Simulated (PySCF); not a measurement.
# C₃H₆BGa: NMR shifts at several levels of theory, part 2 of 2

PySCF 2.14.0. Atoms count from 0. Earlier steps stand in the parts before.

## (9) NMR shieldings: KT2/pcSseg-2

The job: settings as JSON, then the geometry in Å.

```
{"job": {"kind": "nmr", "xc": "KT2", "basis": "pcSseg-2", "pop": false}, "charge": 0, "multiplicity": 1}
B     -1.895368     0.587182     0.112510
C     -1.007246     0.155964     1.273726
Ga     0.325599    -1.015340     0.361511
C      1.948103    -0.202603    -0.250227
C      2.980363     0.322245    -0.635852
H     -1.627510     1.569969    -0.544020
H     -2.836664    -0.094799    -0.233143
H     -1.466499    -0.520448     2.011244
H     -0.384832     0.940082     1.730542
H      0.112772    -2.554261     0.215349
H      3.889458     0.786250    -0.977260
```

Level: GIAO KT2/pcSseg-2 NMR shielding, non-relativistic, gas phase.

The log of the run:

```text
coarse grid: 42968 points
cycle   1  E = -2078.2755568616  dE = -2.992e-01  |g| = 9.504e-01  |ddm| = 3.422e+00
cycle   2  E = -2077.9413283342  dE =  3.342e-01  |g| = 1.624e+00  |ddm| = 1.603e+00
cycle   3  E = -2078.4123131612  dE = -4.710e-01  |g| = 1.719e-01  |ddm| = 1.155e+00
cycle   4  E = -2078.4077373768  dE =  4.576e-03  |g| = 2.041e-01  |ddm| = 2.340e-01
cycle   5  E = -2078.4187040539  dE = -1.097e-02  |g| = 4.236e-02  |ddm| = 1.447e-01
cycle   6  E = -2078.4191201772  dE = -4.161e-04  |g| = 1.382e-02  |ddm| = 3.856e-02
cycle   7  E = -2078.4191706116  dE = -5.043e-05  |g| = 3.441e-03  |ddm| = 1.254e-02
cycle   8  E = -2078.4191739358  dE = -3.324e-06  |g| = 8.255e-04  |ddm| = 4.041e-03
final grid: 90360 points
cycle   9  E = -2078.4191941058  dE =  4.464e-07  |g| = 1.504e-03  |ddm| = 4.397e-03
cycle  10  E = -2078.4191905400  dE =  3.566e-06  |g| = 3.776e-03  |ddm| = 4.008e-03
cycle  11  E = -2078.4191945943  dE = -4.054e-06  |g| = 9.329e-04  |ddm| = 2.829e-03
cycle  12  E = -2078.4191948243  dE = -2.300e-07  |g| = 9.847e-05  |ddm| = 7.217e-04
cycle  13  E = -2078.4191948269  dE = -2.521e-09  |g| = 1.649e-05  |ddm| = 8.425e-05
cycle  14  E = -2078.4191948269  dE = -4.957e-11  |g| = 2.166e-06  |ddm| = 1.461e-05
converged SCF energy = -2078.4191948269

GIAO shielding tensors (ppm)
atom      isotropic    diamagn.    paramagn.     s11        s22        s33       span
  0 B       27.935     192.162    -164.228    -44.398     -2.972    131.174    175.572
  1 C      116.495     242.350    -125.855     12.911    141.641    194.934    182.023
  2 Ga    1177.265    2645.304   -1468.039    882.220   1276.982   1372.593    490.373
  3 C       83.811     262.010    -178.199    -19.454     -6.554    277.440    296.894
  4 C       75.743     264.751    -189.008      8.831     13.571    204.826    195.995
  5 H       24.239      30.053      -5.813     18.096     25.906     28.716     10.621
  6 H       24.167      28.630      -4.463     18.332     26.134     28.035      9.702
  7 H       27.128      27.886      -0.758     24.314     25.716     31.353      7.039
  8 H       27.109      29.762      -2.653     24.311     25.244     31.772      7.461
  9 H       24.873      28.273      -3.400     19.763     20.082     34.776     15.013
 10 H       27.802      31.838      -4.036     23.551     24.127     35.727     12.176
```

Run time: 54 s. Hardware: 1 thread of Arm Neoverse V1, shared host; peak memory 1.1 GiB.

Key values: δ C4 106.5, C3 98.5, C1 65.8, B0 70.4, H5 6.97, H9 6.30 ppm (means over like atoms).

## (10) Shielding tensors: KT3/pcSseg-2

Same as in step 9 but for these lines:

```diff
@@ -1,2 +1,2 @@
-{"job": {"kind": "nmr", "xc": "KT2", "basis": "pcSseg-2", "pop": false}, "charge": 0, "multiplicity": 1}
+{"job": {"kind": "nmr", "xc": "KT3", "basis": "pcSseg-2", "pop": false}, "charge": 0, "multiplicity": 1}
 B     -1.895368     0.587182     0.112510
```

Method: GIAO KT3/pcSseg-2 NMR shielding, non-relativistic, gas phase.

The log of the run:

```text
coarse grid: 42968 points
cycle   1  E = -2077.5495711144  dE = -3.209e-01  |g| = 9.072e-01  |ddm| = 3.194e+00
cycle   2  E = -2077.2506295996  dE =  2.989e-01  |g| = 1.500e+00  |ddm| = 1.558e+00
cycle   3  E = -2077.6868029543  dE = -4.362e-01  |g| = 1.662e-01  |ddm| = 1.105e+00
cycle   4  E = -2077.6847540001  dE =  2.049e-03  |g| = 1.680e-01  |ddm| = 1.893e-01
cycle   5  E = -2077.6914651880  dE = -6.711e-03  |g| = 5.177e-02  |ddm| = 1.277e-01
cycle   6  E = -2077.6921219101  dE = -6.567e-04  |g| = 1.337e-02  |ddm| = 4.032e-02
cycle   7  E = -2077.6921696536  dE = -4.774e-05  |g| = 3.590e-03  |ddm| = 1.308e-02
cycle   8  E = -2077.6921731549  dE = -3.501e-06  |g| = 9.642e-04  |ddm| = 3.943e-03
final grid: 90360 points
cycle   9  E = -2077.6922267500  dE =  4.849e-07  |g| = 1.640e-03  |ddm| = 5.233e-03
cycle  10  E = -2077.6922236637  dE =  3.086e-06  |g| = 3.603e-03  |ddm| = 3.990e-03
cycle  11  E = -2077.6922273009  dE = -3.637e-06  |g| = 1.071e-03  |ddm| = 2.756e-03
cycle  12  E = -2077.6922276014  dE = -3.005e-07  |g| = 1.092e-04  |ddm| = 7.609e-04
cycle  13  E = -2077.6922276042  dE = -2.846e-09  |g| = 1.529e-05  |ddm| = 8.383e-05
cycle  14  E = -2077.6922276043  dE = -5.411e-11  |g| = 2.072e-06  |ddm| = 1.599e-05
converged SCF energy = -2077.6922276043

GIAO shielding tensors (ppm)
atom      isotropic    diamagn.    paramagn.     s11        s22        s33       span
  0 B       30.497     192.279    -161.782    -41.492      3.126    129.857    171.349
  1 C      122.857     242.593    -119.736     28.951    145.271    194.350    165.399
  2 Ga    1233.807    2645.990   -1412.183    981.250   1337.284   1382.889    401.638
  3 C       86.894     263.798    -176.904    -14.029     -5.132    279.843    293.872
  4 C       79.870     268.529    -188.659     10.433     13.456    215.722    205.289
  5 H       24.624      30.666      -6.042     18.620     26.224     29.029     10.409
  6 H       24.567      29.084      -4.516     18.858     26.441     28.403      9.545
  7 H       27.668      27.811      -0.142     24.977     26.030     31.998      7.022
  8 H       27.630      30.016      -2.387     25.031     25.659     32.199      7.168
  9 H       25.491      28.794      -3.302     20.385     20.588     35.501     15.116
 10 H       28.266      31.619      -3.353     23.816     24.351     36.630     12.814
```

It took 54 s on 1 thread of Arm Neoverse V1, shared host; peak memory 1.1 GiB.

This run: δ C4 101.4, C3 94.4, C1 58.5, B0 68.1, H5 6.76, H9 5.86 ppm (means over like atoms).

## (11) Nuclear shieldings: B97-D/pcSseg-2

Same as in step 10 but for these lines:

```diff
@@ -1,2 +1,2 @@
-{"job": {"kind": "nmr", "xc": "KT3", "basis": "pcSseg-2", "pop": false}, "charge": 0, "multiplicity": 1}
+{"job": {"kind": "nmr", "xc": "B97-D", "basis": "pcSseg-2", "pop": false}, "charge": 0, "multiplicity": 1}
 B     -1.895368     0.587182     0.112510
```

Level: GIAO B97-D/pcSseg-2 NMR shielding, non-relativistic, gas phase.

The log of the run:

```text
coarse grid: 42968 points
cycle   1  E = -2068.3184593046  dE = -3.196e-01  |g| = 1.178e+00  |ddm| = 2.490e+00
cycle   2  E = -2067.9098758322  dE =  4.086e-01  |g| = 1.986e+00  |ddm| = 1.710e+00
cycle   3  E = -2068.4816157284  dE = -5.717e-01  |g| = 1.944e-01  |ddm| = 1.262e+00
cycle   4  E = -2068.4734713137  dE =  8.144e-03  |g| = 2.484e-01  |ddm| = 2.739e-01
cycle   5  E = -2068.4900175382  dE = -1.655e-02  |g| = 3.900e-02  |ddm| = 1.656e-01
cycle   6  E = -2068.4903990885  dE = -3.816e-04  |g| = 1.273e-02  |ddm| = 4.017e-02
cycle   7  E = -2068.4904373412  dE = -3.825e-05  |g| = 4.319e-03  |ddm| = 1.144e-02
cycle   8  E = -2068.4904426977  dE = -5.356e-06  |g| = 6.951e-04  |ddm| = 4.600e-03
final grid: 90360 points
cycle   9  E = -2068.4904952993  dE =  4.627e-08  |g| = 1.118e-03  |ddm| = 5.441e-03
cycle  10  E = -2068.4904935479  dE =  1.751e-06  |g| = 2.786e-03  |ddm| = 2.799e-03
cycle  11  E = -2068.4904955242  dE = -1.976e-06  |g| = 6.949e-04  |ddm| = 1.958e-03
cycle  12  E = -2068.4904956531  dE = -1.289e-07  |g| = 1.089e-04  |ddm| = 5.600e-04
cycle  13  E = -2068.4904956562  dE = -3.157e-09  |g| = 1.035e-05  |ddm| = 9.941e-05
cycle  14  E = -2068.4904956562  dE = -2.046e-11  |g| = 5.288e-06  |ddm| = 1.215e-05
converged SCF energy = -2068.4904956562

GIAO shielding tensors (ppm)
atom      isotropic    diamagn.    paramagn.     s11        s22        s33       span
  0 B       27.069     192.481    -165.412    -46.270     -0.747    128.225    174.495
  1 C      117.083     243.769    -126.685     18.318    140.459    192.473    174.155
  2 Ga    1140.936    2644.453   -1503.517    854.929   1233.255   1334.623    479.694
  3 C       78.519     257.354    -178.835    -26.269    -17.097    278.923    305.192
  4 C       72.588     263.630    -191.043      1.510      4.281    211.972    210.462
  5 H       24.585      30.478      -5.892     18.431     26.279     29.046     10.615
  6 H       24.531      29.353      -4.822     18.675     26.489     28.428      9.753
  7 H       27.640      28.103      -0.463     24.958     26.127     31.835      6.876
  8 H       27.613      30.121      -2.508     25.065     25.687     32.088      7.023
  9 H       25.163      28.846      -3.683     20.021     20.396     35.072     15.051
 10 H       28.423      32.414      -3.992     24.180     24.678     36.410     12.230
```

Run time: 54 s. Hardware: 1 thread of Arm Neoverse V1, shared host; peak memory 1.1 GiB.

Key values: δ C4 106.4, C3 100.5, C1 61.9, B0 69.3, H5 6.84, H9 6.23 ppm (means over like atoms).

## (12) Nuclear shieldings: B3LYP/pcSseg-2

Same as in step 11 but for these lines:

```diff
@@ -1,2 +1,2 @@
-{"job": {"kind": "nmr", "xc": "B97-D", "basis": "pcSseg-2", "pop": false}, "charge": 0, "multiplicity": 1}
+{"job": {"kind": "nmr", "xc": "B3LYP", "basis": "pcSseg-2", "pop": false}, "charge": 0, "multiplicity": 1}
 B     -1.895368     0.587182     0.112510
```

Level: GIAO B3LYP/pcSseg-2 NMR shielding, non-relativistic, gas phase.

The log of the run:

```text
coarse grid: 42968 points
cycle   1  E = -2067.5503416039  dE = -2.781e-01  |g| = 1.323e+00  |ddm| = 2.432e+00
cycle   2  E = -2067.3546598278  dE =  1.957e-01  |g| = 1.911e+00  |ddm| = 1.401e+00
cycle   3  E = -2067.7090277782  dE = -3.544e-01  |g| = 1.106e-01  |ddm| = 8.719e-01
cycle   4  E = -2067.7091418813  dE = -1.141e-04  |g| = 6.677e-02  |ddm| = 8.292e-02
cycle   5  E = -2067.7100961726  dE = -9.543e-04  |g| = 2.443e-02  |ddm| = 5.700e-02
cycle   6  E = -2067.7102362773  dE = -1.401e-04  |g| = 6.005e-03  |ddm| = 2.068e-02
cycle   7  E = -2067.7102462277  dE = -9.950e-06  |g| = 1.250e-03  |ddm| = 6.610e-03
final grid: 90360 points
cycle   8  E = -2067.7102679200  dE =  3.963e-07  |g| = 1.852e-03  |ddm| = 4.114e-03
cycle   9  E = -2067.7102660315  dE =  1.889e-06  |g| = 3.298e-03  |ddm| = 3.589e-03
cycle  10  E = -2067.7102686724  dE = -2.641e-06  |g| = 7.227e-04  |ddm| = 2.424e-03
cycle  11  E = -2067.7102688012  dE = -1.288e-07  |g| = 5.933e-05  |ddm| = 4.838e-04
cycle  12  E = -2067.7102688023  dE = -1.040e-09  |g| = 8.532e-06  |ddm| = 6.903e-05
cycle  13  E = -2067.7102688023  dE = -2.910e-11  |g| = 2.331e-06  |ddm| = 1.177e-05
converged SCF energy = -2067.7102688023

GIAO shielding tensors (ppm)
atom      isotropic    diamagn.    paramagn.     s11        s22        s33       span
  0 B       20.972     190.383    -169.411    -57.716     -8.051    128.683    186.399
  1 C      116.572     241.852    -125.281     13.041    142.265    194.408    181.367
  2 Ga    1154.294    2640.675   -1486.380    861.298   1250.877   1350.707    489.409
  3 C       75.547     257.936    -182.389    -33.363    -26.246    286.252    319.615
  4 C       66.285     261.861    -195.576     -7.903     -6.040    212.798    220.701
  5 H       24.500      30.130      -5.630     18.189     26.258     29.051     10.862
  6 H       24.452      29.217      -4.766     18.441     26.480     28.434      9.993
  7 H       27.754      28.335      -0.582     25.095     26.187     31.979      6.884
  8 H       27.721      30.018      -2.297     25.279     25.722     32.164      6.885
  9 H       25.327      28.635      -3.308     20.219     20.431     35.330     15.111
 10 H       28.463      32.403      -3.940     24.201     24.654     36.534     12.333
```

It took 43 s on 1 thread of Arm Neoverse V1, shared host; peak memory 1.2 GiB.

Key values: δ C4 112.9, C3 103.6, C1 62.6, B0 75.4, H5 6.91, H9 6.06 ppm (means over like atoms).

## (13) Side by side: NMR shifts

Shifts (ppm) of some atoms, chosen among heavy atoms and hydrogens apart, means over like atoms, with basis size and wall time:

```csv
run,C4,C3,C1,H9,H7,B0,Ga2,functions,time
HF/pcSseg-2,120.4,95.5,44.4,5.12,2.71,71.0,415,291,28 s
LDA/pcSseg-2,119.5,113.8,77.1,6.75,4.51,82.8,638,291,47 s
PBE/pcSseg-2,112.0,105.7,67.9,6.32,4.10,75.6,559,291,54 s
BLYP/pcSseg-2,110.0,105.8,67.8,6.36,3.93,74.6,569,291,54 s
BP86/pcSseg-2,111.8,105.3,67.7,6.40,4.07,74.3,564,291,54 s
OPBE/pcSseg-2,106.2,98.5,58.2,5.86,3.83,71.2,477,291,54 s
KT2/pcSseg-2,106.5,98.5,65.8,6.30,4.06,70.4,542,291,54 s
KT3/pcSseg-2,101.4,94.4,58.5,5.86,3.70,68.1,485,291,54 s
B97-D/pcSseg-2,106.4,100.5,61.9,6.23,3.77,69.3,539,291,54 s
B3LYP/pcSseg-2,112.9,103.6,62.6,6.06,3.65,75.4,540,291,43 s
```

## (14) Summary of results

The summary covers parts 1 to 2.

| quantity | value |
| --- | --- |
| point group | C1 |
| rotational constants (main isotopes) | 6.64, 2.00, 1.69 GHz |
| ¹³C shifts against TMS (HF/pcSseg-2) | 120.4, 95.5, 44.4 ppm |
| ¹H shifts against TMS (HF/pcSseg-2, means over atoms taken as alike) | 6.50, 5.12, 3.14, 2.71 ppm |
| ¹¹B shifts against BF3·OEt2 (HF/pcSseg-2) | 71.0 ppm |
| ⁷¹Ga shifts against GaH4- (HF/pcSseg-2) | 415 ppm |
| range of the shift of Ga2 | 415 to 638 ppm |

What this shows: Single values in the summary come from the first sound run of each kind (HF/pcSseg-2), which need not be the best level. The start of the PBE0/def2-SVP relaxation was shaken at random by about 0.01 Å, so part of the energy gained, and of the first lengths quoted, undoes that. Relaxing lowered the energy by 0.322 eV in 7 steps; the close pair that moved most is Ga2–C3, from 2.017 to 1.915 Å. No frequency check was run at this level, so the end point may be a saddle. At HF/pcSseg-2: The widest tensor belongs to Ga2: span 338 ppm, with a paramagnetic part of -1226 ppm. Across the 10 runs the shift of Ga2 moves most, between 415 (HF/pcSseg-2) and 638 ppm (LDA/pcSseg-2). Spin-orbit coupling is left out, which matters for shieldings and couplings at and beside the heavy atoms.
